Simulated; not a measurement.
# Hf2Mg2C3: a trial structure relaxed, part 3 of 4

The task: take a trial cell of Hf2Mg2C3 to zero force and stress.

DFT PBE, scalar-relativistic, plane waves, PAW.

## (4) Coarse relaxation, continued

The end of the coarse run is made exact in the group found at a tolerance of 0.06 Å and reduced to its primitive cell.

input.yaml

```yaml
crystal:
  lattice:
    - [3.7628258521, 0.0, 0.0]
    - [0.0, 4.2890031594, 0.0]
    - [0.0, 0.0, 6.1228432206]
  atoms:
    - { symbol: Mg, position: [0.0, 0.0, 0.0] }
    - { symbol: Mg, position: [0.0, 0.0, 0.5] }
    - { symbol: Hf, position: [0.5, 0.5, 0.2354963104] }
    - { symbol: Hf, position: [0.5, 0.5, 0.7645036896] }
    - { symbol: C, position: [0.0, 0.5, 0.0] }
    - { symbol: C, position: [0.0, 0.5, 0.5] }
    - { symbol: C, position: [0.5, 0.0, 0.0] }
basis:
  ecutwfc: 420
kpoints:
  mp_grid: { grid: [4, 4, 4] }
hamiltonian:
  xc: pbe
scf:
  occupations: { method: gaussian, width: 0.1 }
  lower_state_search: "off"
output:
  forces: true
  stress: true
  eigenvalues: true
relax:
  adjacent_minimum: "off"
  f_tol: 0.04
  max_steps: 70
  cell: { stress_tol: 0.4 }
```

On the command line:

```sh
$ dft run input.yaml --threads 1 --pin off --max-ram 2560MiB --backend cpu --events-out ev --progress --plain --runs-dir out
```

The log of the run:

```text
Warning: RAYON_NUM_THREADS=1 ignored (pool sized by the plan → 1); use --threads N
Engine: dft, x86_64-unknown-linux-gnu
Pseudopotentials: kind: paw
Pseudopotential: Mg, paw, valence charge 10, recommended cutoff 420 eV (normal), Mg.paw
Pseudopotential: Hf, paw, valence charge 26, recommended cutoff 420 eV (normal), Hf.paw
Pseudopotential: C, paw, valence charge 4, recommended cutoff 420 eV (normal), C.paw
Functional definition: PBE
  parameter kappa = 0.804
  parameter beta = 0.06672455060314922
  exchange = pbe_x(kappa = kappa, mu = beta*pi^2/3)
  correlation = pbe_c(beta = beta)
Crystal: 7 atoms, lattice volume = 98.815 Å³
Basis set: ecut = 420 eV, 1939 PW (Γ), exchange–correlation on 54×60×90 points (8 copies of the dense FFT grid, shifted against one another)
Bands: 51, of which v1, the nominal top of the filled ones, is band 42 counted from 1 (41 counted from 0)
Symmetry: 8 space group operations
Space group: Pmmm (ITA 47), of the structure as read, at distance tolerance 4.6e-5 Å
k-points: 27 of 64
Non-local potential: Mg, projectors of the file, l = 0: 3, l = 1: 2, l = 2: 1
Non-local potential: Hf, projectors of the file, l = 0: 3, l = 1: 2, l = 2: 2, l = 3: 3
Non-local potential: C, projectors of the file, l = 0: 2, l = 1: 2, l = 2: 1
PAW form: soft (Blöchl's): semilocal exchange-correlation on the pseudo side does not see the compensation charge
PAW one-centre angular grid: Mg, 110 points (default); XC on 64 Gauss nodes
PAW one-centre angular grid: Hf, 590 points (default); XC on 64 Gauss nodes
PAW one-centre angular grid: C, 110 points (default); XC on 64 Gauss nodes
Initial density: superposition of atomic densities (neutral atoms: chi_scale 0, normalization atom), corrected by the library's trained network
Initial wavefunctions: pseudopotential atomic-orbital guess
Functional: x = pbe(κ = 0.804, μ = 0.2195149727645171), c = pbe(β = 0.06672455060314922)
SCF iter   1: F=—  HF=-36040.204941 eV  |F-HF|=—  |Δ(HF+E_count)|=         —  Δρ=1.36e-2  dr2=4.41e-1  ethr=1.77e-3  ⟨swp⟩=5.6  Hψ=5381  notcnv=0  defer=2
preconditioner: auto → Kerker (q_TF=auto, 2.655 Å⁻¹)  [metal: Δε(μ)=0.053 eV  Ē_g=11.427 eV  σ=0.100 eV  W_gap=0.29  n_scr=36 (ndim 8)  ℏωp=26.9 eV  f_vac=0.000  D(μ)=3.55/eV (n_scr^D=32)]
SCF iter   2: F=—  HF=-36040.170220 eV  |F-HF|=—  |Δ(HF+E_count)|=   3.47e-2  Δρ=6.41e-3  dr2=1.28e-1  ethr=5.25e-4  ⟨swp⟩=1.0  Hψ=1593  notcnv=0  defer=3
SCF iter   3: F=—  HF=-36040.154406 eV  |F-HF|=—  |Δ(HF+E_count)|=   1.58e-2  Δρ=1.31e-3  dr2=7.65e-3  ethr=1.52e-4  ⟨swp⟩=1.8  Hψ=1407  notcnv=0  defer=3
SCF iter   4: F=—  HF=-36040.153169 eV  |F-HF|=—  |Δ(HF+E_count)|=   1.24e-3  Δρ=7.37e-4  dr2=5.13e-4  ethr=9.10e-6  ⟨swp⟩=2.0  Hψ=2015  notcnv=0  defer=3
SCF iter   5: F=—  HF=-36040.152581 eV  |F-HF|=—  |Δ(HF+E_count)|=   5.88e-4  Δρ=4.01e-4  dr2=1.53e-4  ethr=6.10e-7  ⟨swp⟩=2.3  Hψ=2416  notcnv=0  defer=3
SCF iter   6: F=—  HF=-36040.152542 eV  |F-HF|=—  |Δ(HF+E_count)|=   3.91e-5  Δρ=1.13e-4  dr2=1.41e-5  ethr=1.82e-7  ⟨swp⟩=2.0  Hψ=2010  notcnv=0  defer=3
SCF iter   7: F=—  HF=-36040.152502 eV  |F-HF|=—  |Δ(HF+E_count)|=   3.98e-5  Δρ=3.44e-5  dr2=1.51e-6  ethr=1.68e-8  ⟨swp⟩=2.0  Hψ=2419  notcnv=0  defer=9
SCF iter   8: F=-36040.152502 eV  HF=-36040.152502 eV  |F-HF|=2.92e-8  |Δ(HF+E_count)|=   2.05e-7  Δρ=8.19e-6  dr2=8.24e-8  ethr=1.19e-10  ⟨swp⟩=7.7  Hψ=6787  notcnv=0
SCF 1 converged in 8 iterations: F = -36040.152502 eV  dr2 = 8.24e-8
relax step   1: F+E_penalty+E_count = -36040.15250218 eV  Δ(F+E_penalty+E_count) = +0.000e0 eV  max|allowed force component| = 2.365e-2 eV/Å  Δτ_max = 0.0000 Å  P = -0.351 GPa  Ω = 98.815 Å³  (8 SCF iters, dr2 threshold 1.00e-7 eV, accepted)
Crystal: 7 atoms, lattice volume = 98.008 Å³
Basis set: ecut = 420 eV, 1931 PW (Γ), exchange–correlation on 54×60×90 points (8 copies of the dense FFT grid, shifted against one another)
Initial density: handed on by an earlier stage of this run
Initial wavefunctions: those handed on with the density
iter 1 solved again at ethr=2.22e-6 eV; its pass at ethr=3.10e-3 eV (dr2=1.86e-3 eV) is discarded
SCF iter   1: F=—  HF=-36040.151997 eV  |F-HF|=—  |Δ(HF+E_count)|=         —  Δρ=1.17e-3  dr2=1.87e-3  ethr=2.22e-6  ⟨swp⟩=2.8  Hψ=5866  notcnv=0
preconditioner: auto → Kerker (q_TF=auto, 2.659 Å⁻¹)  [metal: Δε(μ)=0.082 eV  Ē_g=11.443 eV  σ=0.100 eV  W_gap=0.44  n_scr=36 (ndim 8)  ℏωp=27.0 eV  f_vac=0.000  D(μ)=2.51/eV (n_scr^D=16)]
SCF iter   2: F=—  HF=-36040.151674 eV  |F-HF|=—  |Δ(HF+E_count)|=   3.23e-4  Δρ=5.98e-4  dr2=5.66e-4  ethr=2.22e-6  ⟨swp⟩=2.0  Hψ=1530  notcnv=0
SCF iter   3: F=—  HF=-36040.151469 eV  |F-HF|=—  |Δ(HF+E_count)|=   2.05e-4  Δρ=1.95e-4  dr2=1.12e-4  ethr=6.74e-7  ⟨swp⟩=2.0  Hψ=1809  notcnv=0
SCF iter   4: F=—  HF=-36040.151434 eV  |F-HF|=—  |Δ(HF+E_count)|=   3.47e-5  Δρ=6.80e-5  dr2=6.82e-6  ethr=1.33e-7  ⟨swp⟩=2.0  Hψ=2098  notcnv=0
SCF iter   5: F=—  HF=-36040.151432 eV  |F-HF|=—  |Δ(HF+E_count)|=   1.61e-6  Δρ=4.56e-5  dr2=2.45e-6  ethr=8.12e-9  ⟨swp⟩=2.0  Hψ=2460  notcnv=0
SCF iter   6: F=-36040.151430 eV  HF=-36040.151431 eV  |F-HF|=2.68e-7  |Δ(HF+E_count)|=   1.53e-6  Δρ=1.87e-5  dr2=4.74e-7  ethr=8.33e-10  ⟨swp⟩=3.3  Hψ=5800  notcnv=0
SCF 2 converged in 6 iterations: F = -36040.151430 eV  dr2 = 4.74e-7
relax step   2: F+E_penalty+E_count = -36040.15143038 eV  Δ(F+E_penalty+E_count) = +1.072e-3 eV  max|allowed force component| = 8.781e-2 eV/Å  Δτ_max = 0.0073 Å  P = +0.488 GPa  Ω = 98.008 Å³  energy of the carried Pulay correction = +8.620e-4 eV  (6 SCF iters, dr2 threshold 7.00e-7 eV, rejected (line search))
Crystal: 7 atoms, lattice volume = 98.516 Å³
iter 1 solved again at ethr=1.02e-6 eV; its pass at ethr=3.10e-3 eV (dr2=8.56e-4 eV) is discarded
SCF iter   1: F=—  HF=-36040.153898 eV  |F-HF|=—  |Δ(HF+E_count)|=         —  Δρ=7.90e-4  dr2=8.46e-4  ethr=1.02e-6  ⟨swp⟩=2.8  Hψ=5841  notcnv=0
preconditioner: auto → Kerker (q_TF=auto, 2.657 Å⁻¹)  [metal: Δε(μ)=0.066 eV  Ē_g=11.439 eV  σ=0.100 eV  W_gap=0.36  n_scr=36 (ndim 8)  ℏωp=27.0 eV  f_vac=0.000  D(μ)=2.68/eV (n_scr^D=16)]
SCF iter   2: F=—  HF=-36040.153753 eV  |F-HF|=—  |Δ(HF+E_count)|=   1.44e-4  Δρ=4.03e-4  dr2=2.44e-4  ethr=1.01e-6  ⟨swp⟩=2.0  Hψ=1512  notcnv=0
SCF iter   3: F=—  HF=-36040.153686 eV  |F-HF|=—  |Δ(HF+E_count)|=   6.78e-5  Δρ=1.32e-4  dr2=4.92e-5  ethr=2.90e-7  ⟨swp⟩=2.0  Hψ=1775  notcnv=0
SCF iter   4: F=—  HF=-36040.153629 eV  |F-HF|=—  |Δ(HF+E_count)|=   5.66e-5  Δρ=4.52e-5  dr2=3.01e-6  ethr=5.86e-8  ⟨swp⟩=2.6  Hψ=2334  notcnv=0
SCF iter   5: F=—  HF=-36040.153632 eV  |F-HF|=—  |Δ(HF+E_count)|=   2.72e-6  Δρ=3.02e-5  dr2=1.05e-6  ethr=3.58e-9  ⟨swp⟩=2.0  Hψ=2458  notcnv=0
SCF iter   6: F=—  HF=-36040.153631 eV  |F-HF|=—  |Δ(HF+E_count)|=   7.20e-7  Δρ=1.18e-5  dr2=1.84e-7  ethr=1.25e-9  ⟨swp⟩=2.0  Hψ=2236  notcnv=0
SCF iter   7: F=—  HF=-36040.153631 eV  |F-HF|=—  |Δ(HF+E_count)|=   6.27e-8  Δρ=4.13e-6  dr2=2.47e-8  ethr=2.19e-10  ⟨swp⟩=2.0  Hψ=2076  notcnv=0
SCF iter   8: F=-36040.153631 eV  HF=-36040.153631 eV  |F-HF|=1.76e-9  |Δ(HF+E_count)|=   2.90e-9  Δρ=1.62e-6  dr2=3.45e-9  ethr=5.33e-12  ⟨swp⟩=5.1  Hψ=5064  notcnv=0
SCF 3 converged in 8 iterations: F = -36040.153631 eV  dr2 = 3.45e-9
relax step   3: F+E_penalty+E_count = -36040.15363098 eV  Δ(F+E_penalty+E_count) = -1.129e-3 eV  max|allowed force component| = 9.510e-3 eV/Å  Δτ_max = 0.0023 Å  P = -0.045 GPa  Ω = 98.516 Å³  energy of the carried Pulay correction = +3.174e-4 eV  (8 SCF iters, accepted)
Initial wavefunctions: pseudopotential atomic-orbital guess (no wavefunctions were taken with the density)
iter 1 solved again at ethr=1.37e-8 eV; its pass at ethr=3.10e-3 eV (dr2=1.15e-5 eV) is discarded
SCF iter   1: F=—  HF=-36040.153419 eV  |F-HF|=—  |Δ(HF+E_count)|=         —  Δρ=1.06e-5  dr2=1.96e-8  ethr=1.37e-8  ⟨swp⟩=3.2  Hψ=9185  notcnv=0
preconditioner: auto → Kerker (q_TF=auto, 2.657 Å⁻¹)  [metal: Δε(μ)=0.068 eV  Ē_g=11.439 eV  σ=0.100 eV  W_gap=0.37  n_scr=36 (ndim 8)  ℏωp=27.0 eV  f_vac=0.000  D(μ)=2.68/eV (n_scr^D=16)]
SCF iter   2: F=—  HF=-36040.153374 eV  |F-HF|=—  |Δ(HF+E_count)|=   4.59e-5  Δρ=6.26e-6  dr2=1.25e-8  ethr=2.33e-11  ⟨swp⟩=3.1  Hψ=3636  notcnv=0
SCF iter   3: F=-36040.153374 eV  HF=-36040.153374 eV  |F-HF|=6.37e-9  |Δ(HF+E_count)|=   1.20e-8  Δρ=3.67e-6  dr2=3.63e-9  ethr=5.33e-12  ⟨swp⟩=4.3  Hψ=5997  notcnv=0
SCF 4 converged in 3 iterations: F = -36040.153374 eV  dr2 = 3.63e-9
relax step   4: F+E_penalty+E_count = -36040.15337358 eV  Δ(F+E_penalty+E_count) = +2.574e-4 eV  max|allowed force component| = 9.458e-3 eV/Å  Δτ_max = 0.0000 Å  P = -0.049 GPa  Ω = 98.516 Å³  stress off target by 2.67e-1 GPa  SCF on the basis re-selected at this cell (its energy is not comparable with the rows above)  (3 SCF iters)
basis re-selected at this cell: Δ(F+E_penalty+E_count) = +2.574e-4 eV, ΔP = -0.004 GPa vs the last step (what re-selecting the basis moved, of the pressure what is left beyond the Pulay correction that the steps carried, after the strain that the cell walked since its last selection, with what the two solves' SCF thresholds leave and, on support functions, any second-order correction that the steps lacked; it is no measure of the basis error at this ecutwfc). This SCF's stress stands 2.67e-1 GPa from its target on what of the cell is left free (relax.cell.stress_tol is 4.00e-1 GPa) and its largest allowed force component is 9.46e-3 eV/Å (relax.f_tol is 4.00e-2 eV/Å): within both
SCF converged after 3 iterations
Free energy (F): -36040.153374 eV
Harris-Foulkes:  -36040.153374 eV  (|F-HF|=6.37e-9)
Internal energy: -36040.139983 eV  (E = F + TS)
E sigma→0 (E₀):  -36040.146679 eV
Entropy (-TS):   -0.013390 eV (-1.913 meV/atom)
Fermi energy:    13.776877 eV
--- Per-component energies (eV) ---
  E_band       = -708.632082
  E_kinetic    = 1251.078782
  E_local      = -15070.285128  (includes V_loc(G=0)·N_el)
  E_nonlocal   = -2217.081414
  E_hartree    = 6662.671382
  E_xc         = -800.215459
  E_vxc        = -783.467702  (∫ρ·V_xc dr)
  E_paw        = -14729.575536  (= ΣΔE_a)
  E_vpaw       = 2785.777532  (= ΣTr[D̂ρ^β])
  E_aug_tail   = 0.000004  (compensation charges beyond the density's cutoff)
  E_ewald      = -11136.732613
  E_smearing   = -0.013390  (= −TS)
  E_closure    = 0.000000  (closes the sum)
  Σ components = -36040.153374   (vs F -36040.153374, Δ=0.00e0)
--- Forces (eV/Å), atoms counted from 1 ---
  atom   1  Mg     0.00000000    -0.00000000     0.00000000
  atom   2  Mg     0.00000000     0.00000000     0.00000000
  atom   3  Hf    -0.00000000    -0.00000000    -0.00945816
  atom   4  Hf     0.00000000     0.00000000     0.00945816
  atom   5  C     -0.00000000     0.00000000     0.00000000
  atom   6  C     -0.00000000     0.00000000     0.00000000
  atom   7  C      0.00000000     0.00000000     0.00000000
  max |Σ_I F_I| component: 1.58e-29 eV/Å
--- Stress (GPa, compression-positive) ---
        0.119992      -0.000000      -0.000000
       -0.000000      -0.266770       0.000000
       -0.000000       0.000000      -0.001670
  P = ⅓ Tr σ = -0.0495 GPa (-0.495 kbar)
--- Band table (eV; the first three rows and the last of 27) ---
  k-point 0: bands = ["-61.7948", "-60.1377", "-48.4104", "-48.3686", "-28.6093", "-28.5722", "-28.4687", "-26.9566", "-26.8940", "-26.8722", "-17.4007", "-17.1927", "-17.1106", "-16.9670", "-16.8716", "-16.6981", "1.4883", "1.5905", "1.6043", "1.6111", "1.6198", "1.6224", "1.6235", "1.6253", "1.6386", "1.6474", "1.6539", "1.6778", "1.6781", "1.7105", "1.7293", "3.7922", "5.3509", "8.0631", "9.2972", "9.5885", "10.8113", "10.9015", "11.8346", "11.9864", "12.5635", "14.2637", "14.6044", "14.8872", "15.4271", "16.6285", "17.4190", "17.5524", "18.2066", "18.2649", "18.7776"]
  k-point 1: bands = ["-61.7948", "-60.1377", "-48.4069", "-48.3722", "-28.6093", "-28.5722", "-28.4687", "-26.9567", "-26.8940", "-26.8722", "-17.3276", "-17.1848", "-17.1186", "-16.9571", "-16.8817", "-16.7792", "1.5461", "1.5950", "1.6094", "1.6128", "1.6180", "1.6187", "1.6214", "1.6245", "1.6403", "1.6430", "1.6522", "1.6832", "1.6903", "1.7221", "1.8228", "3.5032", "5.1979", "8.7251", "9.3353", "9.7980", "10.4299", "10.9155", "11.6057", "12.2088", "13.2204", "13.8739", "14.2387", "14.7246", "15.5521", "16.4372", "17.0056", "17.1415", "18.2016", "18.2602", "18.4392"]
  k-point 2: bands = ["-61.7948", "-60.1377", "-48.4024", "-48.3767", "-28.6092", "-28.5722", "-28.4687", "-26.9568", "-26.8940", "-26.8722", "-17.2219", "-17.1743", "-17.1293", "-16.9432", "-16.8958", "-16.8928", "1.5749", "1.6014", "1.6036", "1.6146", "1.6150", "1.6200", "1.6235", "1.6261", "1.6376", "1.6427", "1.6497", "1.6816", "1.6915", "1.7116", "2.0684", "3.1225", "5.1166", "9.2994", "9.3745", "10.1038", "10.9241", "10.9299", "11.1553", "11.2549", "13.6109", "14.4006", "14.5731", "14.7926", "15.7680", "15.8079", "16.1577", "16.2335", "16.8946", "18.2889", "19.6249"]
  k-point 26: bands = ["-61.7947", "-60.1377", "-48.4003", "-48.3746", "-28.6090", "-28.5745", "-28.4689", "-26.9562", "-26.8961", "-26.8722", "-17.2052", "-17.1870", "-17.1407", "-17.0382", "-16.9871", "-16.8780", "1.5958", "1.5970", "1.6012", "1.6057", "1.6142", "1.6170", "1.6257", "1.6350", "1.6415", "1.6449", "1.6826", "1.6894", "1.6986", "1.7100", "3.9841", "4.0203", "4.0573", "8.1345", "8.8759", "9.3582", "10.0768", "11.4649", "11.5737", "12.0371", "12.8909", "13.5129", "14.6107", "15.2162", "15.6670", "15.6752", "16.0691", "16.4218", "17.1827", "19.8102", "19.8316"]
--- Relaxed structure (3 steps of the walk, 2 accepted, 1 SCFs on fresh bases) ---
  F+E_penalty+E_count = -36040.15337358 eV   max|allowed force component| = 9.458e-3 eV/Å   (the final SCF, on the basis selected at the relaxed cell)
  cell:  # Å, volume = 98.5156 Å³
    - [3.7643815185841802, 0.0, 0.0]
    - [0.0, 4.285834311847967, 0.0]
    - [0.0, 0.0, 6.106272573937673]
  atoms:
    - { symbol: Mg, position: [0.0, 0.0, 1.0118568714591942e-20] }
    - { symbol: Mg, position: [0.0, 0.0, 0.5] }
    - { symbol: Hf, position: [0.5, 0.5000000000000001, 0.23586500684589298] }
    - { symbol: Hf, position: [0.5, 0.5000000000000001, 0.7641349931541069] }
    - { symbol: C, position: [0.0, 0.5000000000000001, 1.0118568714591942e-20] }
    - { symbol: C, position: [0.0, 0.5000000000000001, 0.5] }
    - { symbol: C, position: [0.5, 0.0, 1.0118568714591942e-20] }
```

Run time: 17 s. Hardware: 1 thread of AMD EPYC 9R14 (Zen 4), shared host; peak memory 0.5 GiB.

The steps of the relaxation:

| step | energy from step 1 (eV/cell) | largest force component (eV/Å) | pressure (GPa) | volume (Å³) |
| --- | --- | --- | --- | --- |
| 1 | 0.0000 | 0.0237 | -0.35 | 98.82 |
| 2 | 0.0011 | 0.0878 | 0.49 | 98.01 |
| 3 | -0.0011 | 0.0095 | -0.05 | 98.52 |
| 4 | -0.0009 | 0.0095 | -0.05 | 98.52 |

Step 1 is the start. Step 4 repeats the geometry before it on a plane-wave basis chosen anew for that cell, so its energy need not be comparable with the rows above. Step 2 was tried and not accepted.

|  | before | after | change |
| --- | --- | --- | --- |
| a (Å) | 3.763 | 3.764 | 0.0 % |
| b (Å) | 4.289 | 4.286 | -0.1 % |
| c (Å) | 6.123 | 6.106 | -0.3 % |
| volume (Å³/atom) | 14.12 | 14.07 | -0.3 % |
| shortest distance (Å) | 1.881 | 1.882 | 0.0 % |
| space group (0.01 Å) | Pmmm | Pmmm | same |

The run keeps the 8 symmetry operations of the start, so it could not have lowered the symmetry.

(Part 3 of 4 ends here.)
